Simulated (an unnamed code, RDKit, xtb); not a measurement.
**C4H13B2N: which of the isomers drawn lies lowest?**

Which of a sample of isomers of C4H13B2N is the most stable in the gas at 298.15 K, and what are its properties? The sample is small against all isomers, and the most stable one of this formula need not be in it.

The funnel: GFN2-xTB relaxations, single points with a density functional, relaxations at B3LYP/def2-SVP, harmonic vibrations (at GFN2-xTB), and a last energy at a higher level. All values are calculated.

## 1. Possible bonding patterns

Isomers were taken from a list of plausible structures; this is a sample, not all of them. That gives 14 candidates.

```tsv
label	SMILES	spin
c228	BNBC(C)(C)C	singlet
c355	BCBNC(C)C	singlet
c452	BNBCC(C)C	singlet
c453	CB1C[BH2-][NH2+]CC1	singlet
c489	CCBCBNC	singlet
c509	BCBN(C)CC	singlet
c558	B[B@-]1(C)CC[N@@H+]1C	singlet
c640	BCNBC(C)C	singlet
c734	CBNBC(C)C	singlet
c865	BCB(CC)NC	singlet
c887	BN(BCC)CC	singlet
c906	[BH3-][N@H+](C)CBC=C	singlet
c909	BN(B)C(C)(C)C	singlet
c938	BN(BC)C(C)C	singlet
```

Candidates are built by distance geometry, with a force field where one applies, in up to four conformers (letters a to d).

## 2. First filter: tight binding

All 49 starts are relaxed the same way. One of them, c865a (taken from a list of plausible isomers, embedded by distance geometry and UFF), in full:

Input file start.xyz:

```xyz
20
c865a
C      0.950058     1.983975    -1.981423
C      1.514002    -0.098274    -0.234673
C      0.547490    -1.308014    -0.061110
C     -1.628959     1.754008    -0.057624
B      0.411590     1.159206    -3.179917
B      0.712438     1.268669    -0.578635
N     -0.274243     1.795486     0.481389
H     -0.771949     0.878842    -3.231131
H      1.111086     0.769532    -4.043551
H      0.475292     3.009074    -1.942183
H      2.080401     2.157567    -2.124100
H      2.215409    -0.343189    -1.053199
H      2.084628     0.039368     0.702787
H     -0.148381    -1.101009     0.785199
H     -0.036748    -1.411247    -1.006428
H      1.123149    -2.230772     0.152675
H     -0.003760     2.818977     0.637469
H     -2.278250     2.157426     0.771047
H     -1.771700     2.419148    -0.940267
H     -1.961771     0.762847    -0.266685
```

Run with:

```console
$ xtb start.xyz --gfn 2 --opt
```

Log (excerpt; [...] marks lines left out):

```text
* xtb version 6.7.1
[...]
          :  # basis functions                  41          :
[...]
          :  # electrons                        40          :
[...]
          :  Hamiltonian                  GFN2-xTB          :
[...]
          :  net charge                          0          :
          :  unpaired electrons                  0          :
[...]
   *** convergence criteria satisfied after 11 iterations ***
[...]
   *** GEOMETRY OPTIMIZATION CONVERGED AFTER 56 ITERATIONS ***
[...]
   *** convergence criteria satisfied after 3 iterations ***
[...]
         ::                     SUMMARY                     ::
         :::::::::::::::::::::::::::::::::::::::::::::::::::::
         :: total energy             -20.590396435830 Eh    ::
         :: gradient norm              0.000383888460 Eh/a0 ::
         :: HOMO-LUMO gap              4.042079093683 eV    ::
         ::.................................................::
         :: SCC energy               -20.882728492006 Eh    ::
         :: -> isotropic ES            0.049551507548 Eh    ::
         :: -> anisotropic ES          0.010487209735 Eh    ::
         :: -> anisotropic XC          0.010234322326 Eh    ::
         :: -> dispersion             -0.012111990951 Eh    ::
         :: repulsion energy           0.292332056176 Eh    ::
         :: add. restraining           0.000000000000 Eh    ::
         :: total charge               0.000000000000 e     ::
         :::::::::::::::::::::::::::::::::::::::::::::::::::::
[...]
        20        2.0000           -0.3767294             -10.2513 (HOMO)
        21                         -0.2281857              -6.2092 (LUMO)
[...]
     #   Z          covCN         q      C6AA      α(0)
     1   6          3.646    -0.211    25.078     7.197
     2   6          3.719    -0.142    23.357     6.903
     3   6          3.750    -0.097    22.411     6.751
     4   6          3.683    -0.043    21.548     6.647
     5   5          2.784     0.238    17.762     7.046
     6   5          2.642     0.252    17.914     7.140
     7   7          2.609    -0.230    26.049     7.580
     8   1          0.938    -0.115     6.117     3.867
     9   1          0.938    -0.112     5.987     3.826
    10   1          0.925     0.028     2.618     2.530
    11   1          0.925     0.030     2.587     2.515
    12   1          0.924     0.025     2.665     2.553
    13   1          0.924     0.014     2.824     2.628
    14   1          0.925     0.018     2.757     2.597
[...]
molecular dipole:
                 x           y           z       tot (Debye)
 q only:       -0.381       0.364       0.536
   full:       -0.397       0.311       0.710       2.213
molecular quadrupole (traceless):
[...]
          | TOTAL ENERGY              -20.590396435830 Eh   |
          | GRADIENT NORM               0.000383888460 Eh/α |
          | HOMO-LUMO GAP               4.042079093683 eV   |
           -------------------------------------------------
[...]
```

## 3. What the search left

49 of the 49 relaxations converged; 9 ended on a minimum already found. 40 distinct structures remain, the lowest 22 here:

```tsv
label	start	SMILES after	spin	energy (kcal/mol)
c909a	drawn	BN(B)C(C)(C)C	singlet	0.0
c452a	drawn	BNBCC(C)C	singlet	1.5
c452c	drawn	BNBCC(C)C	singlet	1.6
c938c	drawn	BN(BC)C(C)C	singlet	2.0
c938b	drawn	BN(BC)C(C)C	singlet	2.1
c452b	drawn	BNBCC(C)C	singlet	2.7
c228c	drawn	BNBC(C)(C)C	singlet	3.3
c938d	drawn	BN(BC)C(C)C	singlet	3.6
c887a	drawn	BN(BCC)CC	singlet	5.6
c887d	drawn	BN(BCC)CC	singlet	5.8
c734c	drawn	CBNBC(C)C	singlet	5.9
c228b	drawn	BNBC(C)(C)C	singlet	6.4
c734d	drawn	CBNBC(C)C	singlet	7.2
c228a	drawn	BNBC(C)(C)C	singlet	7.7
c887b	drawn	BN(BCC)CC	singlet	8.3
c734a	drawn	CBNBC(C)C	singlet	9.6
c734b	drawn	CBNBC(C)C	singlet	12.7
c355a	drawn	BCBNC(C)C	singlet	22.9
c355c	drawn	BCBNC(C)C	singlet	25.2
c509b	drawn	BCBN(C)CC	singlet	25.4
c509d	drawn	BCBN(C)CC	singlet	25.5
c509c	drawn	BCBN(C)CC	singlet	27.6
```

## 4. Screening with a density functional

A choice of the minima (the low ones first, few conformers of a pattern, up to a cap) and the lowest that fell apart get a single point at r2SCAN-D4/def2-SVP on the tight-binding geometry, and one at HF/STO-3G for comparison. The lowest singlets are also tried as triplets at the same geometry (label ending in t). Within 30 kcal/mol but not screened, among others: c452b, c938d, c228a, c887b, c734a, c734b, c509c. The first, c909a:

Input file input.yaml:

```yaml
crystal:
  periodic: [false, false, false]
  atoms:
    - symbol: C
      position_ang: [-0.224377, 0.031918, 0.526623]
    - symbol: C
      position_ang: [-0.783224, -1.043256, 1.469620]
    - symbol: C
      position_ang: [0.074497, 1.307526, 1.321866]
    - symbol: C
      position_ang: [1.077931, -0.526951, -0.064931]
    - symbol: B
      position_ang: [-2.586773, 0.341213, -0.299044]
    - symbol: B
      position_ang: [-0.754923, 0.910500, -1.772408]
    - symbol: "N"
      position_ang: [-1.193807, 0.349974, -0.549058]
    - symbol: H
      position_ang: [-3.027653, 0.221568, 0.777642]
    - symbol: H
      position_ang: [-3.320258, 0.488263, -1.196587]
    - symbol: H
      position_ang: [-1.525970, 1.043360, -2.639949]
    - symbol: H
      position_ang: [0.346784, 1.268895, -1.934725]
    - symbol: H
      position_ang: [0.007269, -1.403067, 2.124112]
    - symbol: H
      position_ang: [-1.167772, -1.882897, 0.895141]
    - symbol: H
      position_ang: [-1.580769, -0.656560, 2.094392]
    - symbol: H
      position_ang: [0.492763, 2.069237, 0.667757]
    - symbol: H
      position_ang: [0.785762, 1.099526, 2.117817]
    - symbol: H
      position_ang: [-0.840444, 1.697991, 1.762101]
    - symbol: H
      position_ang: [1.644363, 0.236526, -0.586358]
    - symbol: H
      position_ang: [0.856836, -1.331798, -0.762359]
    - symbol: H
      position_ang: [1.704375, -0.920248, 0.732315]
basis:
  gaussian: {orbitals: def2-SVP}
hamiltonian: {xc: {name: r2SCAN}, dispersion: d4}
scf: {lower_state_search: off}
```

Run with:

```console
$ dft run input.yaml --threads 2 --pin off --max-ram 5220MiB --events-out events.jsonl --progress --plain --runs-dir runs
```

Log (excerpt; [...] marks lines left out):

```text
Warning: RAYON_NUM_THREADS=2 ignored (pool sized by the plan → 2); use --threads N
Functional definition: r2SCAN
  name "r2SCAN"
[...]
1866 factors; their error is unknown
[...]
mean field -7193.77897118 eV, -264.3665010725 hartree, gradient 6.2e-6 eV, S^2 0.000000; 0 other end points of the search recorded, 0 dependent functions left out
reference -7193.77898362 eV, -264.3665015295 hartree; 27, 27 occupied and 136, 136 virtual orbitals, 1866 factors
Total energy: -7193.91037079 eV, -264.3713299188 hartree
Checks for a lower state left out: stability, starts, cluster_reference, orbital_swaps, neighbouring_geometries, increment
```

It took 4.5 s on 2 threads of Arm Neoverse V2, shared host; peak memory 0.22 GiB.

Relative energies in kcal/mol, each column from its lowest structure that stays in one piece:

```tsv
label	SMILES	spin	GFN2-xTB	HF/STO-3G	r2SCAN-D4/def2-SVP
c734c	CBNBC(C)C	singlet	5.9	0.0	0.0
c734d	CBNBC(C)C	singlet	7.2	1.5	1.5
c452a	BNBCC(C)C	singlet	1.5	9.0	10.3
c452c	BNBCC(C)C	singlet	1.6	8.3	10.6
c228c	BNBC(C)(C)C	singlet	3.3	11.4	12.4
c938b	BN(BC)C(C)C	singlet	2.1	11.6	15.7
c938c	BN(BC)C(C)C	singlet	2.0	11.5	16.1
c228b	BNBC(C)(C)C	singlet	6.4	16.0	16.5
c887a	BN(BCC)CC	singlet	5.6	13.5	20.0
c887d	BN(BCC)CC	singlet	5.8	14.1	20.4
c909a	BN(B)C(C)(C)C	singlet	0.0	24.3	29.1
c355a	BCBNC(C)C	singlet	22.9	37.4	33.2
c355c	BCBNC(C)C	singlet	25.2	39.8	34.6
c509b	BCBN(C)CC	singlet	25.4	42.9	41.5
c509d	BCBN(C)CC	singlet	25.5	43.4	41.7
c734ct	CBNBC(C)C	triplet	–	–	121.6
c452at	BNBCC(C)C	triplet	–	–	131.2
```

Measured from c734c, GFN2-xTB misplaces c909a by 35 kcal/mol against r2SCAN-D4/def2-SVP, so minima dropped on its energies alone could hide the lowest isomer.

## 5. Third filter: density-functional geometries

5 candidates are relaxed at B3LYP/def2-SVP (chosen among the lowest in one piece, one conformer a pattern). The first, c734c:

Input file input.yaml:

```yaml
crystal:
  periodic: [false, false, false]
  atoms:
    - {symbol: C, position_ang: [-0.240722, 4.060164, 0.236869]}
    - {symbol: C, position_ang: [-1.158194, -0.898593, -1.023817]}
    - {symbol: C, position_ang: [-0.428701, -2.071142, -0.349235]}
    - {symbol: C, position_ang: [-2.478477, -0.634899, -0.292587]}
    - {symbol: B, position_ang: [0.272419, 2.787874, -0.546951]}
    - {symbol: B, position_ang: [-0.181836, 0.358312, -1.149362]}
    - {symbol: "N", position_ang: [-0.473835, 1.589526, -0.532220]}
    - {symbol: H, position_ang: [0.496818, 4.382990, 0.970547]}
    - {symbol: H, position_ang: [-1.182342, 3.908676, 0.761738]}
    - {symbol: H, position_ang: [-0.373770, 4.903019, -0.439932]}
    - {symbol: H, position_ang: [1.276764, 2.815955, -1.149113]}
    - {symbol: H, position_ang: [-1.336959, 1.621909, -0.003296]}
    - {symbol: H, position_ang: [0.811175, 0.263163, -1.763851]}
    - {symbol: H, position_ang: [-1.409308, -1.229424, -2.040189]}
    - {symbol: H, position_ang: [-0.166298, -1.814307, 0.675321]}
    - {symbol: H, position_ang: [0.486617, -2.311958, -0.883849]}
    - {symbol: H, position_ang: [-1.060172, -2.958489, -0.327269]}
    - {symbol: H, position_ang: [-3.039662, 0.161445, -0.779079]}
    - {symbol: H, position_ang: [-3.100333, -1.529387, -0.289139]}
    - {symbol: H, position_ang: [-2.296611, -0.354437, 0.744310]}
basis:
  gaussian:
    orbitals: def2-SVP
hamiltonian:
  xc: {name: B3LYP}
scf:
  lower_state_search: off
relax:
  f_tol: 0.006
```

Run with:

```console
$ dft run input.yaml --threads 2 --pin off --max-ram 5220MiB --events-out events.jsonl --progress --plain --runs-dir runs
```

Log (excerpt; [...] marks lines left out):

```text
Warning: RAYON_NUM_THREADS=2 ignored (pool sized by the plan → 2); use --threads N
[...]
Functional definition: B3LYP
  name "B3LYP"
[...]
1869 factors; integrals over basis functions are off by at most 2.8e-4 eV
[...]
mean field -7200.26670310 eV, -264.6049208230 hartree, gradient 6.0e-6 eV, S^2 0.000000; 0 other end points of the search recorded, 0 dependent functions left out
[...]
reference -7200.26700327 eV, -264.6049318538 hartree; 27, 27 occupied and 136, 136 virtual orbitals, 1869 factors
relax step   1: F+E_penalty+E_count = -7200.26670310 eV  Δ(F+E_penalty+E_count) = +0.000e0 eV  max|allowed force component| = 8.480e-1 eV/Å  Δτ_max = 0.0000 Å  (15 SCF iters, accepted)
[...]
relax step   4: F+E_penalty+E_count = -7200.37825599 eV  Δ(F+E_penalty+E_count) = -2.475e-3 eV  max|allowed force component| = 8.578e-2 eV/Å  Δτ_max = 0.0508 Å  (19 SCF iters, accepted)
[...]
Atom 11 at    -1.434747     1.691692    -0.003044 Å, force     0.000264    -0.001400    -0.000563 eV/Å
Atom 12 at     0.865249     0.256982    -1.592720 Å, force    -0.000521    -0.000103     0.000226 eV/Å
Atom 13 at    -1.390037    -1.112323    -2.040436 Å, force     0.000066     0.000103     0.000141 eV/Å
Atom 14 at    -0.138296    -2.015912     0.624360 Å, force    -0.000091    -0.000034    -0.000631 eV/Å
Atom 15 at     0.517894    -2.325475    -0.997308 Å, force    -0.000167     0.000009    -0.000006 eV/Å
Atom 16 at    -1.033462    -3.050587    -0.506834 Å, force     0.000143     0.000352     0.000116 eV/Å
Atom 17 at    -3.080541     0.139742    -0.667948 Å, force     0.000255    -0.000407     0.000240 eV/Å
Atom 18 at    -3.138438    -1.591600    -0.292018 Å, force     0.000275     0.000412     0.000060 eV/Å
Atom 19 at    -2.342036    -0.476845     0.831210 Å, force    -0.000049    -0.000101    -0.000533 eV/Å
Dipole moment:    -0.275293     0.030009     0.126503 e Å
Checks for a lower state left out: stability, starts, cluster_reference, orbital_swaps, neighbouring_geometries, increment
```

It took 73 s on 2 threads of Arm Neoverse V2, shared host; peak memory 0.44 GiB.

Energy change by step (eV): 0.0000, -0.0984, -0.1091, -0.1116, -0.1130, -0.1135, -0.1139, -0.1142, -0.1143, -0.1145, -0.1145, -0.1145, -0.1145, -0.1145.

After the run. Some bond lengths: C2–C3 1.543 Å, C2–C4 1.536 Å, C1–B5 1.573 Å, C2–B6 1.585 Å, B5–N7 1.427 Å, B6–N7 1.426 Å, C1–H8 1.105 Å, C1–H9 1.103 Å, C1–H10 1.105 Å, B5–H11 1.209 Å, N7–H12 1.020 Å, B6–H13 1.210 Å, C2–H14 1.112 Å, C3–H15 1.104 Å, C3–H16 1.102 Å, C3–H17 1.103 Å. Some angles: C3–C2–C4 111.6°, C3–C2–B6 110.8°, C4–C2–B6 115.9°, C1–B5–N7 122.6°, C2–B6–N7 123.5°, B5–N7–B6 127.6°, C2–C3–H15 111.3°, C2–C3–H16 111.7°, C2–C3–H17 111.4°, C3–C2–H14 106.3°.

## 6. The relaxed candidates

```tsv
label	spin	r2SCAN-D4/def2-SVP (kcal/mol)	B3LYP/def2-SVP, relaxed (kcal/mol)	time
c734c	singlet	0.0	0.0	73 s
c452a	singlet	10.3	10.3	65 s
c228c	singlet	12.4	13.2	71 s
c938b	singlet	15.7	16.1	49 s
c887a	singlet	20.0	18.7	2.4 min
```

c734c: Some bond lengths: C2–C3 1.543 Å, C2–C4 1.536 Å, C1–B5 1.573 Å, C2–B6 1.585 Å, B5–N7 1.427 Å, B6–N7 1.426 Å, C1–H8 1.105 Å, C1–H9 1.103 Å, C1–H10 1.105 Å, B5–H11 1.209 Å, N7–H12 1.020 Å, B6–H13 1.210 Å, C2–H14 1.112 Å, C3–H15 1.104 Å, C3–H16 1.102 Å, C3–H17 1.103 Å. Some angles: C3–C2–C4 111.6°, C3–C2–B6 110.8°, C4–C2–B6 115.9°, C1–B5–N7 122.6°, C2–B6–N7 123.5°, B5–N7–B6 127.6°, C2–C3–H15 111.3°, C2–C3–H16 111.7°, C2–C3–H17 111.4°, C3–C2–H14 106.3°.

c452a: Some bond lengths: C1–C2 1.541 Å, C2–C3 1.535 Å, C2–C4 1.536 Å, C1–B6 1.575 Å, B5–N7 1.418 Å, B6–N7 1.432 Å, B5–H8 1.205 Å, B5–H9 1.208 Å, N7–H10 1.019 Å, B6–H11 1.209 Å, C1–H12 1.108 Å, C1–H13 1.112 Å, C2–H14 1.108 Å, C3–H15 1.103 Å, C3–H16 1.104 Å, C3–H17 1.102 Å. Some angles: C1–C2–C3 111.6°, C1–C2–C4 111.5°, C3–C2–C4 110.6°, C2–C1–B6 120.3°, C1–B6–N7 123.6°, B5–N7–B6 127.2°, C1–C2–H14 108.3°, C3–C2–H14 106.9°, C4–C2–H14 107.8°, C2–C1–H12 109.8°.

c228c: Some bond lengths: C1–C2 1.547 Å, C1–C3 1.540 Å, C1–C4 1.547 Å, C1–B6 1.590 Å, B5–N7 1.419 Å, B6–N7 1.429 Å, B5–H8 1.205 Å, B5–H9 1.208 Å, N7–H10 1.019 Å, B6–H11 1.209 Å, C2–H12 1.102 Å, C2–H13 1.103 Å, C2–H14 1.105 Å, C3–H15 1.104 Å, C3–H16 1.104 Å, C3–H17 1.104 Å. Some angles: C2–C1–C3 109.5°, C2–C1–C4 108.9°, C2–C1–B6 107.6°, C3–C1–C4 109.5°, C3–C1–B6 113.8°, C4–C1–B6 107.5°, C1–B6–N7 123.8°, B5–N7–B6 127.1°, C1–C2–H12 111.7°, C1–C2–H13 111.9°.

c938b: Some bond lengths: C2–C3 1.531 Å, C2–C4 1.531 Å, C1–B6 1.569 Å, C2–N7 1.496 Å, B5–N7 1.423 Å, B6–N7 1.441 Å, B5–H8 1.202 Å, B5–H9 1.206 Å, B6–H10 1.214 Å, C1–H11 1.106 Å, C1–H12 1.098 Å, C1–H13 1.106 Å, C2–H14 1.100 Å, C3–H15 1.101 Å, C3–H16 1.101 Å, C3–H17 1.102 Å. Some angles: C3–C2–C4 112.4°, C3–C2–N7 111.7°, C4–C2–N7 111.7°, C1–B6–N7 127.1°, C2–N7–B5 119.2°, C2–N7–B6 117.9°, B5–N7–B6 123.0°, C2–C3–H15 111.6°, C2–C3–H16 110.9°, C2–C3–H17 110.3°.

## 7. Vibrations and thermal terms

The lowest few in one piece go on as finalists (c938b, c887a drop out). In this search the thermal terms come from GFN2-xTB at its own nearest minimum. The first, c734c:

Input file start.xyz:

```xyz
20
c734c
C     -0.226789     4.156799     0.170811
C     -1.164685    -0.903937    -0.972127
C     -0.412730    -2.140920    -0.437618
C     -2.498499    -0.694507    -0.240431
B      0.253838     2.814439    -0.492459
B     -0.203923     0.354900    -1.035283
N     -0.533208     1.623657    -0.474920
H      0.511245     4.487380     0.924388
H     -1.217527     4.115310     0.653338
H     -0.244242     4.962570    -0.585712
H      1.327503     2.759032    -1.046352
H     -1.434747     1.691692    -0.003044
H      0.865249     0.256982    -1.592720
H     -1.390037    -1.112323    -2.040436
H     -0.138296    -2.015912     0.624360
H      0.517894    -2.325475    -0.997308
H     -1.033462    -3.050587    -0.506834
H     -3.080541     0.139742    -0.667948
H     -3.138438    -1.591600    -0.292018
H     -2.342036    -0.476845     0.831210
```

Run with:

```console
$ xtb start.xyz --gfn 2 --ohess tight
```

Log (excerpt; [...] marks lines left out):

```text
* xtb version 6.7.1
[...]
          :  # basis functions                  41          :
[...]
          :  # electrons                        40          :
[...]
          :  Hamiltonian                  GFN2-xTB          :
[...]
          :  net charge                          0          :
          :  unpaired electrons                  0          :
[...]
   *** convergence criteria satisfied after 11 iterations ***
[...]
   *** GEOMETRY OPTIMIZATION CONVERGED AFTER 13 ITERATIONS ***
[...]
   *** convergence criteria satisfied after 3 iterations ***
[...]
         ::                     SUMMARY                     ::
         :::::::::::::::::::::::::::::::::::::::::::::::::::::
         :: total energy             -20.634192077524 Eh    ::
         :: gradient norm              0.000102661998 Eh/a0 ::
         :: HOMO-LUMO gap              4.231140240492 eV    ::
         ::.................................................::
         :: SCC energy               -20.931542229368 Eh    ::
         :: -> isotropic ES            0.049638073297 Eh    ::
         :: -> anisotropic ES          0.010636574901 Eh    ::
         :: -> anisotropic XC          0.009299180095 Eh    ::
         :: -> dispersion             -0.011027340588 Eh    ::
         :: repulsion energy           0.297350151844 Eh    ::
         :: add. restraining           0.000000000000 Eh    ::
         :: total charge              -0.000000000000 e     ::
         :::::::::::::::::::::::::::::::::::::::::::::::::::::
[...]
        20        2.0000           -0.3860214             -10.5042 (HOMO)
        21                         -0.2305299              -6.2730 (LUMO)
[...]
molecular dipole:
                 x           y           z       tot (Debye)
 q only:       -0.238       0.098       0.109
   full:       -0.560       0.111       0.284       1.621
molecular quadrupole (traceless):
[...]
          | TOTAL ENERGY              -20.634192077525 Eh   |
          | TOTAL ENTHALPY            -20.451263176480 Eh   |
          | TOTAL FREE ENERGY         -20.497263952640 Eh   |
          | GRADIENT NORM               0.000102671226 Eh/α |
[...]
```

## 8. Zero-point energy and free-energy terms

As xtb prints them, at 298.15 K, with its own treatment of low modes:

```tsv
label	SMILES	spin	lowest mode (cm⁻¹)	zero-point (kcal/mol)	G − E (kcal/mol)
c734c	CBNBC(C)C	singlet	39	107.8	85.9
c452a	BNBCC(C)C	singlet	73	107.5	86.3
c228c	BNBC(C)(C)C	singlet	39	107.4	86.4
```

[end of part 1 of 2]
